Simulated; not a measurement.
# Nb2Te6Mo: a closer look at a trial structure, part 2 of 4

The task, for Nb2Te6Mo: compute bands, density of states and charges, tighten the relaxation, test it by its phonons and see how the gap depends on the level of theory.

DFT PBE, scalar-relativistic, plane waves, PAW.

## Step 4: Tight relaxation for the response runs, on the response runs' mesh and smearing

Contents of input.yaml:

```yaml
crystal:
  lattice:
    - [3.1338831921, 1.8093483046, 7.8152682]
    - [-3.1338831921, 1.8093483046, 7.8152682]
    - [0.0, -3.6186966091, 7.8152682]
  atoms:
    - { symbol: Nb, position: [0.166726, 0.166726, 0.166726] }
    - { symbol: Nb, position: [0.833274, 0.833274, 0.833274] }
    - { symbol: Te, position: [0.750191, 0.420887, 0.092164] }
    - { symbol: Te, position: [0.420887, 0.092164, 0.750191] }
    - { symbol: Te, position: [0.092164, 0.750191, 0.420887] }
    - { symbol: Te, position: [0.249809, 0.579113, 0.907836] }
    - { symbol: Te, position: [0.907836, 0.249809, 0.579113] }
    - { symbol: Te, position: [0.579113, 0.907836, 0.249809] }
    - { symbol: Mo, position: [0.5, 0.5, 0.5] }
basis:
  ecutwfc: 420
kpoints:
  mp_grid: { grid: [6, 6, 6] }
hamiltonian:
  xc: pbe
scf:
  occupations: { method: fermi_dirac, width: 0.15 }
output:
  forces: true
  stress: true
  eigenvalues: true
relax:
  adjacent_minimum: "off"
  f_tol: 0.001
  max_steps: 60
  cell: { stress_tol: 0.01 }
```

Launch:

```console
dft run input.yaml --threads 4 --pin off --max-ram 8192MiB --backend cpu --events-out ev --progress --plain --runs-dir out
```

What it wrote:

```text
Warning: RAYON_NUM_THREADS=4 ignored (pool sized by the plan → 4); use --threads N
band count auto-derived: 84 (N_el = 136.0; filled up to band 68; 82 by the electrons, moments and atoms)
Engine: dft, aarch64-unknown-linux-gnu
Pseudopotentials: kind: paw
Pseudopotential: Nb, paw, valence charge 13, recommended cutoff 420 eV (normal), Nb.paw
Pseudopotential: Te, paw, valence charge 16, recommended cutoff 420 eV (normal), Te.paw
Pseudopotential: Mo, paw, valence charge 14, recommended cutoff 420 eV (normal), Mo.paw
Functional definition: PBE
  parameter kappa = 0.804
  parameter beta = 0.06672455060314922
  exchange = pbe_x(kappa = kappa, mu = beta*pi^2/3)
  correlation = pbe_c(beta = beta)
Crystal: 9 atoms, lattice volume = 265.889 Å³
Basis set: ecut = 420 eV, 5211 PW (Γ), exchange–correlation on 120×120×120 points (8 copies of the dense FFT grid, shifted against one another)
Bands: 84, of which v1, the nominal top of the filled ones, is band 68 counted from 1 (67 counted from 0)
Symmetry: 6 space group operations
Space group: R-3 (ITA 148), of the structure as read, at distance tolerance 6.4e-5 Å
k-points: 40 of 216
Non-local potential: Nb, projectors of the file, l = 0: 3, l = 1: 2, l = 2: 2, l = 3: 1
Non-local potential: Te, projectors of the file, l = 0: 2, l = 1: 2, l = 2: 2, l = 3: 2
Non-local potential: Mo, projectors of the file, l = 0: 3, l = 1: 2, l = 2: 2, l = 3: 1
PAW form: soft (Blöchl's): semilocal exchange-correlation on the pseudo side does not see the compensation charge
PAW one-centre angular grid: Nb, 590 points (default); XC on 64 Gauss nodes
PAW one-centre angular grid: Te, 590 points (default); XC on 64 Gauss nodes
PAW one-centre angular grid: Mo, 590 points (default); XC on 64 Gauss nodes
Initial density: superposition of atomic densities (neutral atoms: chi_scale 0, normalization atom), corrected by the library's trained network
Initial wavefunctions: pseudopotential atomic-orbital guess
Functional: x = pbe(κ = 0.804, μ = 0.2195149727645171), c = pbe(β = 0.06672455060314922)
SCF iter   1: F=—  HF=-55943.435555 eV  |F-HF|=—  |Δ(HF+E_count)|=         —  Δρ=2.79e-3  dr2=2.99e-2  ethr=1.77e-3  ⟨swp⟩=7.3  Hψ=12846  notcnv=0
preconditioner: auto → LDOS  [metal: Δε(μ)=0.027 eV  Ē_g=7.217 eV  σ=0.150 eV  W_gap=0.04  n_scr=72 (ndim 8)  ℏωp=16.4 eV  f_vac=0.122  D(μ)=4.72/eV (n_scr^D=28)  β→1.0]
SCF iter   2: F=—  HF=-55943.436642 eV  |F-HF|=—  |Δ(HF+E_count)|=   1.09e-3  Δρ=1.06e-3  dr2=3.90e-3  ethr=2.20e-5  ⟨swp⟩=2.0  Hψ=5242  notcnv=0
SCF iter   3: F=—  HF=-55943.436122 eV  |F-HF|=—  |Δ(HF+E_count)|=   5.20e-4  Δρ=2.83e-4  dr2=4.28e-4  ethr=2.87e-6  ⟨swp⟩=2.0  Hψ=6117  notcnv=0
SCF iter   4: F=—  HF=-55943.436096 eV  |F-HF|=—  |Δ(HF+E_count)|=   2.62e-5  Δρ=8.00e-5  dr2=2.54e-5  ethr=3.14e-7  ⟨swp⟩=3.0  Hψ=6850  notcnv=0
SCF iter   5: F=—  HF=-55943.436239 eV  |F-HF|=—  |Δ(HF+E_count)|=   1.43e-4  Δρ=2.05e-5  dr2=1.04e-6  ethr=1.87e-8  ⟨swp⟩=2.0  Hψ=5976  notcnv=0
SCF iter   6: F=-55943.436239 eV  HF=-55943.436239 eV  |F-HF|=2.01e-8  |Δ(HF+E_count)|=   1.26e-7  Δρ=5.29e-6  dr2=5.78e-8  ethr=7.35e-11  ⟨swp⟩=8.4  Hψ=14360  notcnv=0
SCF 1 converged in 6 iterations: F = -55943.436239 eV  dr2 = 5.78e-8
relax step   1: F+E_penalty+E_count = -55943.43623930 eV  Δ(F+E_penalty+E_count) = +0.000e0 eV  max|allowed force component| = 4.392e-2 eV/Å  Δτ_max = 0.0000 Å  P = +0.109 GPa  Ω = 265.889 Å³  (6 SCF iters, dr2 threshold 1.00e-7 eV, accepted)
Crystal: 9 atoms, lattice volume = 264.084 Å³
Basis set: ecut = 420 eV, 5187 PW (Γ), exchange–correlation on 120×120×120 points (8 copies of the dense FFT grid, shifted against one another)
Initial density: handed on by an earlier stage of this run
Initial wavefunctions: those handed on with the density
iter 1 solved again at ethr=2.72e-6 eV; its pass at ethr=3.10e-3 eV (dr2=3.70e-3 eV) is discarded
SCF iter   1: F=—  HF=-55943.434867 eV  |F-HF|=—  |Δ(HF+E_count)|=         —  Δρ=9.84e-4  dr2=4.38e-3  ethr=2.72e-6  ⟨swp⟩=2.4  Hψ=14673  notcnv=0
preconditioner: auto → LDOS  [metal: Δε(μ)=0.019 eV  Ē_g=7.209 eV  σ=0.150 eV  W_gap=0.03  n_scr=72 (ndim 8)  ℏωp=16.5 eV  f_vac=0.117  D(μ)=4.87/eV (n_scr^D=28)  β→1.0]
SCF iter   2: F=—  HF=-55943.435091 eV  |F-HF|=—  |Δ(HF+E_count)|=   2.24e-4  Δρ=8.15e-4  dr2=5.25e-3  ethr=2.72e-6  ⟨swp⟩=2.0  Hψ=6044  notcnv=0
SCF iter   3: F=—  HF=-55943.434129 eV  |F-HF|=—  |Δ(HF+E_count)|=   9.62e-4  Δρ=1.05e-4  dr2=3.23e-5  ethr=2.72e-6  ⟨swp⟩=2.0  Hψ=5966  notcnv=0
SCF iter   4: F=—  HF=-55943.434260 eV  |F-HF|=—  |Δ(HF+E_count)|=   1.32e-4  Δρ=2.25e-5  dr2=1.59e-6  ethr=2.37e-8  ⟨swp⟩=2.0  Hψ=5590  notcnv=0
SCF iter   5: F=-55943.434260 eV  HF=-55943.434260 eV  |F-HF|=4.92e-8  |Δ(HF+E_count)|=   7.81e-8  Δρ=6.01e-6  dr2=1.10e-7  ethr=1.23e-10  ⟨swp⟩=8.0  Hψ=14146  notcnv=0
SCF 2 converged in 5 iterations: F = -55943.434260 eV  dr2 = 1.10e-7
relax step   2: F+E_penalty+E_count = -55943.43426027 eV  Δ(F+E_penalty+E_count) = +1.979e-3 eV  max|allowed force component| = 9.058e-2 eV/Å  Δτ_max = 0.0191 Å  P = -0.250 GPa  Ω = 264.084 Å³  energy of the carried Pulay correction = +2.831e-4 eV  (5 SCF iters, dr2 threshold 1.67e-7 eV, rejected (line search))
Crystal: 9 atoms, lattice volume = 265.113 Å³
iter 1 solved again at ethr=1.02e-6 eV; its pass at ethr=3.10e-3 eV (dr2=1.38e-3 eV) is discarded
SCF iter   1: F=—  HF=-55943.437213 eV  |F-HF|=—  |Δ(HF+E_count)|=         —  Δρ=5.83e-4  dr2=1.53e-3  ethr=1.02e-6  ⟨swp⟩=3.0  Hψ=14408  notcnv=0
preconditioner: auto → LDOS  [metal: Δε(μ)=0.031 eV  Ē_g=7.217 eV  σ=0.150 eV  W_gap=0.05  n_scr=72 (ndim 8)  ℏωp=16.4 eV  f_vac=0.123  D(μ)=4.78/eV (n_scr^D=28)  β→1.0]
SCF iter   2: F=—  HF=-55943.437296 eV  |F-HF|=—  |Δ(HF+E_count)|=   8.30e-5  Δρ=4.78e-4  dr2=1.88e-3  ethr=1.02e-6  ⟨swp⟩=2.0  Hψ=6035  notcnv=0
SCF iter   3: F=—  HF=-55943.436951 eV  |F-HF|=—  |Δ(HF+E_count)|=   3.45e-4  Δρ=6.30e-5  dr2=1.15e-5  ethr=1.02e-6  ⟨swp⟩=2.2  Hψ=5492  notcnv=0
SCF iter   4: F=—  HF=-55943.437095 eV  |F-HF|=—  |Δ(HF+E_count)|=   1.44e-4  Δρ=1.36e-5  dr2=5.04e-7  ethr=8.47e-9  ⟨swp⟩=2.0  Hψ=6082  notcnv=0
SCF iter   5: F=—  HF=-55943.437095 eV  |F-HF|=—  |Δ(HF+E_count)|=   3.17e-8  Δρ=3.53e-6  dr2=3.80e-8  ethr=3.71e-10  ⟨swp⟩=2.0  Hψ=6070  notcnv=0
SCF iter   6: F=—  HF=-55943.437095 eV  |F-HF|=—  |Δ(HF+E_count)|=   3.59e-9  Δρ=8.73e-7  dr2=1.08e-9  ethr=2.79e-11  ⟨swp⟩=3.0  Hψ=6820  notcnv=0
SCF iter   7: F=—  HF=-55943.437095 eV  |F-HF|=—  |Δ(HF+E_count)|=  8.29e-10  Δρ=2.05e-7  dr2=1.12e-10  ethr=1.00e-12  ⟨swp⟩=3.0  Hψ=6793  notcnv=0
SCF iter   8: F=—  HF=-55943.437095 eV  |F-HF|=—  |Δ(HF+E_count)|=    0.00e0  Δρ=6.34e-8  dr2=1.47e-11  ethr=1.00e-12  ⟨swp⟩=1.0  Hψ=3360  notcnv=0
SCF iter   9: F=-55943.437095 eV  HF=-55943.437095 eV  |F-HF|=1.46e-11  |Δ(HF+E_count)|=    0.00e0  Δρ=1.52e-8  dr2=4.03e-13  ethr=1.00e-12  ⟨swp⟩=6.9  Hψ=13685  notcnv=0
SCF 3 converged in 9 iterations: F = -55943.437095 eV  dr2 = 4.03e-13
relax step   3: F+E_penalty+E_count = -55943.43709477 eV  Δ(F+E_penalty+E_count) = -8.555e-4 eV  max|allowed force component| = 6.643e-4 eV/Å  Δτ_max = 0.0076 Å  P = -0.009 GPa  Ω = 265.113 Å³  energy of the carried Pulay correction = +1.215e-4 eV  (9 SCF iters, accepted)
[... 11 lines left out ...]
relax step   4: F+E_penalty+E_count = -55943.43725417 eV  Δ(F+E_penalty+E_count) = -1.594e-4 eV  max|allowed force component| = 8.420e-4 eV/Å  Δτ_max = 0.0041 Å  P = +0.002 GPa  Ω = 264.514 Å³  energy of the carried Pulay correction = +2.155e-4 eV  (6 SCF iters, dr2 threshold 1.55e-9 eV, accepted)
[... 14 lines left out ...]
relax step   5: F+E_penalty+E_count = -55943.43742157 eV  Δ(F+E_penalty+E_count) = -1.674e-4 eV  max|allowed force component| = 4.848e-4 eV/Å  Δτ_max = 0.0063 Å  P = +0.001 GPa  Ω = 263.668 Å³  energy of the carried Pulay correction = +3.486e-4 eV  (9 SCF iters, accepted)
Initial wavefunctions: pseudopotential atomic-orbital guess (no wavefunctions were taken with the density)
iter 1 solved again at ethr=2.39e-7 eV; its pass at ethr=3.10e-3 eV (dr2=3.26e-4 eV) is discarded
SCF iter   1: F=—  HF=-55943.436927 eV  |F-HF|=—  |Δ(HF+E_count)|=         —  Δρ=1.06e-5  dr2=4.07e-8  ethr=2.39e-7  ⟨swp⟩=4.0  Hψ=21627  notcnv=0
eigensolver tolerance schedule: the retry pair's looser diagonalisation over-reported the residual by 7993.79 of it (diagonalisation noise at 1.61 of the residual, at the tolerance the schedule requests for it); recorded, not acted on — ethr = c·dr2/N_el stays at c = 1.0e-1
preconditioner: auto → LDOS  [metal: Δε(μ)=0.024 eV  Ē_g=7.219 eV  σ=0.150 eV  W_gap=0.04  n_scr=66 (ndim 8)  ℏωp=16.5 eV  f_vac=0.115  D(μ)=4.79/eV (n_scr^D=28)  β→1.0]
SCF iter   2: F=—  HF=-55943.437066 eV  |F-HF|=—  |Δ(HF+E_count)|=   1.39e-4  Δρ=2.22e-6  dr2=1.29e-8  ethr=3.00e-11  ⟨swp⟩=3.2  Hψ=7652  notcnv=0
SCF iter   3: F=—  HF=-55943.437066 eV  |F-HF|=—  |Δ(HF+E_count)|=   7.26e-9  Δρ=6.12e-7  dr2=2.22e-9  ethr=9.52e-12  ⟨swp⟩=2.0  Hψ=5968  notcnv=0
SCF iter   4: F=—  HF=-55943.437066 eV  |F-HF|=—  |Δ(HF+E_count)|=  3.78e-10  Δρ=1.16e-7  dr2=3.33e-11  ethr=1.63e-12  ⟨swp⟩=2.8  Hψ=5992  notcnv=0
SCF iter   5: F=-55943.437066 eV  HF=-55943.437066 eV  |F-HF|=2.18e-11  |Δ(HF+E_count)|=  2.91e-11  Δρ=2.93e-8  dr2=2.71e-12  ethr=1.00e-12  ⟨swp⟩=8.5  Hψ=16109  notcnv=0
SCF 6 converged in 5 iterations: F = -55943.437066 eV  dr2 = 2.71e-12
relax step   6: F+E_penalty+E_count = -55943.43706625 eV  Δ(F+E_penalty+E_count) = +3.553e-4 eV  max|allowed force component| = 4.846e-4 eV/Å  Δτ_max = 0.0000 Å  P = +0.002 GPa  Ω = 263.668 Å³  stress off target by 3.32e-3 GPa  SCF on the basis re-selected at this cell (its energy is not comparable with the rows above)  (5 SCF iters)
basis re-selected at this cell: Δ(F+E_penalty+E_count) = +3.553e-4 eV, ΔP = +0.000 GPa vs the last step (what re-selecting the basis moved, of the pressure what is left beyond the Pulay correction that the steps carried, after the strain that the cell walked since its last selection, with what the two solves' SCF thresholds leave and, on support functions, any second-order correction that the steps lacked; it is no measure of the basis error at this ecutwfc). This SCF's stress stands 3.32e-3 GPa from its target on what of the cell is left free (relax.cell.stress_tol is 1.00e-2 GPa) and its largest allowed force component is 4.85e-4 eV/Å (relax.f_tol is 1.00e-3 eV/Å): within both
SCF converged after 5 iterations
Free energy (F): -55943.437066 eV
Harris-Foulkes:  -55943.437066 eV  (|F-HF|=2.18e-11)
Internal energy: -55943.071565 eV  (E = F + TS)
E sigma→0 (E₀):  -55943.254316 eV
Entropy (-TS):   -0.365501 eV (-40.611 meV/atom)
Fermi energy:    10.272979 eV
--- Per-component energies (eV) ---
  E_band       = -1984.257308
  E_kinetic    = 2309.925126
  E_local      = -13095.967879  (includes V_loc(G=0)·N_el)
  E_nonlocal   = -1476.760339
  E_hartree    = 7098.614552
  E_xc         = -1278.582860
  E_vxc        = -1277.557507  (∫ρ·V_xc dr)
  E_paw        = -37324.058305  (= ΣΔE_a)
  E_vpaw       = -2641.124700  (= ΣTr[D̂ρ^β])
  E_aug_tail   = -0.001157  (compensation charges beyond the density's cutoff)
  E_ewald      = -12176.240702
  E_smearing   = -0.365501  (= −TS)
  E_closure    = -0.000000  (closes the sum)
  Σ components = -55943.437066   (vs F -55943.437066, Δ=0.00e0)
--- Forces (eV/Å), atoms counted from 1 ---
  atom   1  Nb    -0.00000000     0.00000000     0.00048457
  atom   2  Nb     0.00000000    -0.00000000    -0.00048457
  atom   3  Te    -0.00015133    -0.00017775    -0.00030294
  atom   4  Te    -0.00007827     0.00021993    -0.00030294
  atom   5  Te     0.00022960    -0.00004218    -0.00030294
  atom   6  Te     0.00015133     0.00017775     0.00030294
  atom   7  Te    -0.00022960     0.00004218     0.00030294
  atom   8  Te     0.00007827    -0.00021993     0.00030294
  atom   9  Mo     0.00000000     0.00000000     0.00000000
  max |Σ_I F_I| component: 8.13e-20 eV/Å
--- Stress (GPa, compression-positive) ---
        0.000603      -0.000000       0.000000
        0.000000       0.000603       0.000000
        0.000000       0.000000       0.003319
  P = ⅓ Tr σ = 0.0015 GPa (0.015 kbar)
--- Band table (eV; the first three rows and the last of 40) ---
  k-point 0: bands = ["-50.7881", "-45.0895", "-45.0810", "-26.5683", "-26.5642", "-26.5642", "-26.5589", "-26.5589", "-26.5526", "-26.5517", "-26.5504", "-26.5504", "-26.5500", "-26.5500", "-26.5477", "-26.5143", "-26.5143", "-26.5138", "-26.5083", "-26.5083", "-26.5073", "-26.5044", "-26.5002", "-26.5002", "-26.4996", "-26.4996", "-26.4990", "-26.4790", "-26.4778", "-26.4706", "-26.4706", "-26.4705", "-26.4705", "-24.9047", "-24.9047", "-24.8007", "-21.2357", "-21.2357", "-21.1631", "-21.1631", "-21.1189", "-21.0844", "-2.3932", "-1.4967", "-0.2734", "-0.2734", "-0.2555", "-0.2555", "4.9352", "5.7341", "5.9816", "5.9837", "5.9837", "5.9838", "5.9838", "6.9633", "7.2099", "7.5531", "7.5531", "7.6235", "7.6235", "8.2222", "8.2222", "8.7934", "9.4751", "10.0922", "10.0922", "10.8915", "10.8915", "11.2015", "11.2015", "11.2084", "11.5361", "11.5361", "11.6726", "13.0895", "13.0895", "13.4871", "13.4871", "13.9561", "13.9561", "14.9387", "15.1219", "15.2405"]
  k-point 1: bands = ["-50.7881", "-45.0890", "-45.0815", "-26.5696", "-26.5638", "-26.5631", "-26.5588", "-26.5577", "-26.5550", "-26.5548", "-26.5523", "-26.5497", "-26.5494", "-26.5474", "-26.5463", "-26.5147", "-26.5144", "-26.5139", "-26.5078", "-26.5076", "-26.5073", "-26.5039", "-26.5009", "-26.5007", "-26.4995", "-26.4994", "-26.4991", "-26.4784", "-26.4772", "-26.4712", "-26.4711", "-26.4705", "-26.4703", "-24.9047", "-24.9046", "-24.8006", "-21.2374", "-21.2322", "-21.1669", "-21.1615", "-21.1168", "-21.0864", "-2.2693", "-1.4300", "-0.4225", "-0.4015", "-0.3492", "-0.2453", "5.0983", "5.2537", "5.5322", "5.9121", "5.9841", "6.7041", "6.8975", "7.0530", "7.2482", "7.4153", "7.5440", "7.6755", "7.8202", "8.0000", "8.2581", "9.0012", "9.4503", "9.8259", "9.8686", "10.4136", "10.7685", "10.9532", "11.2474", "11.4229", "11.6792", "11.7142", "11.9248", "12.4504", "12.6921", "13.3660", "13.6624", "13.8503", "13.9411", "15.1810", "15.2581", "15.4283"]
  k-point 2: bands = ["-50.7881", "-45.0877", "-45.0828", "-26.5717", "-26.5625", "-26.5609", "-26.5588", "-26.5581", "-26.5574", "-26.5555", "-26.5545", "-26.5498", "-26.5492", "-26.5453", "-26.5447", "-26.5158", "-26.5146", "-26.5130", "-26.5081", "-26.5067", "-26.5066", "-26.5029", "-26.5022", "-26.5011", "-26.4999", "-26.4991", "-26.4990", "-26.4767", "-26.4755", "-26.4726", "-26.4717", "-26.4714", "-26.4703", "-24.9048", "-24.9046", "-24.8006", "-21.2404", "-21.2240", "-21.1756", "-21.1585", "-21.1115", "-21.0916", "-1.9142", "-1.2401", "-0.7987", "-0.6390", "-0.5993", "-0.2747", "4.8379", "5.5590", "5.7613", "5.9260", "6.1113", "6.9671", "7.0234", "7.0443", "7.3832", "7.5638", "7.5938", "8.0723", "8.3086", "8.3441", "8.4062", "8.6438", "8.7208", "9.4827", "9.8329", "9.9406", "10.5520", "10.8677", "11.2196", "11.3752", "11.7022", "11.9689", "12.0645", "12.1570", "12.8193", "13.1489", "13.2702", "13.9094", "14.0262", "14.4849", "15.1467", "15.9225"]
  k-point 39: bands = ["-50.7881", "-45.0895", "-45.0810", "-26.5683", "-26.5643", "-26.5643", "-26.5589", "-26.5589", "-26.5526", "-26.5517", "-26.5504", "-26.5504", "-26.5500", "-26.5500", "-26.5477", "-26.5143", "-26.5143", "-26.5137", "-26.5083", "-26.5083", "-26.5074", "-26.5043", "-26.5003", "-26.5003", "-26.4995", "-26.4995", "-26.4991", "-26.4787", "-26.4781", "-26.4706", "-26.4706", "-26.4706", "-26.4706", "-24.9047", "-24.9047", "-24.8007", "-21.2357", "-21.2357", "-21.1631", "-21.1631", "-21.1189", "-21.0844", "-2.2963", "-1.6426", "-0.2745", "-0.2745", "-0.2535", "-0.2535", "5.5103", "5.6860", "5.9295", "5.9829", "5.9829", "5.9894", "5.9894", "7.0549", "7.3048", "7.4133", "7.5405", "7.5405", "7.5841", "7.5841", "8.2272", "8.2272", "10.0886", "10.0985", "10.0985", "11.0246", "11.0246", "11.2290", "11.3566", "11.3566", "11.4864", "11.4864", "11.6643", "12.8261", "12.8261", "13.2010", "13.2010", "14.0385", "14.0385", "14.4436", "14.6867", "15.9094"]
--- Relaxed structure (5 steps of the walk, 4 accepted, 1 SCFs on fresh bases) ---
  F+E_penalty+E_count = -55943.43706625 eV   max|allowed force component| = 4.846e-4 eV/Å   (the final SCF, on the basis selected at the relaxed cell)
  cell:  # Å, volume = 263.6680 Å³
    - [3.1317488097444675, 1.8081160183568081, 7.7605584853036405]
    - [-3.1317488097444675, 1.8081160183568081, 7.7605584853036405]
    - [3.06745549352474e-20, -3.616232036663966, 7.760558485315207]
  atoms:
    - { symbol: Nb, position: [0.16672151410013497, 0.16672151410013497, 0.166721514100135] }
    - { symbol: Nb, position: [0.8332784858998649, 0.8332784858998649, 0.833278485899865] }
    - { symbol: Te, position: [0.7495032488086997, 0.4201517962132816, 0.09128308808093072] }
    - { symbol: Te, position: [0.4201517962132817, 0.09128308808093089, 0.7495032488086999] }
    - { symbol: Te, position: [0.09128308808093083, 0.7495032488086997, 0.4201517962132815] }
    - { symbol: Te, position: [0.25049675119130044, 0.5798482037867184, 0.9087169119190692] }
    - { symbol: Te, position: [0.9087169119190692, 0.2504967511913005, 0.5798482037867186] }
    - { symbol: Te, position: [0.5798482037867183, 0.9087169119190691, 0.25049675119130027] }
    - { symbol: Mo, position: [0.5000000000000001, 0.5000000000000001, 0.5000000000000001] }
```

It took 2.3 min on 4 threads of Arm Neoverse V1, shared host; peak memory 1.3 GiB.

The steps of the relaxation:

```csv
step,energy from step 1 (eV/cell),largest force component (eV/Å),pressure (GPa),volume (Å³)
1,0.0000,0.0439,0.11,265.89
2,0.0020,0.0906,-0.25,264.08
3,-0.0009,0.0007,-0.01,265.11
4,-0.0010,0.0008,0.00,264.51
5,-0.0012,0.0005,0.00,263.67
6,-0.0008,0.0005,0.00,263.67
```

Step 1 is the start. Step 6 repeats the geometry before it on a plane-wave basis chosen anew for that cell, so its energy need not be comparable with the rows above. Step 2 was tried and not accepted.

Lengths and angles in the start's conventional setting:

|  | before | after | change |
| --- | --- | --- | --- |
| a (Å) | 6.268 | 6.263 | -0.1 % |
| b (Å) | 6.268 | 6.263 | -0.1 % |
| c (Å) | 23.446 | 23.282 | -0.7 % |
| volume (Å³/atom) | 29.54 | 29.30 | -0.8 % |
| shortest distance (Å) | 2.771 | 2.773 | +0.1 % |
| space group (0.01 Å) | R-3 | R-3 | same |

Forces and stress were held to the start's 6 operations: a distortion of lower symmetry was not tested.

[end of part 2 of 4]
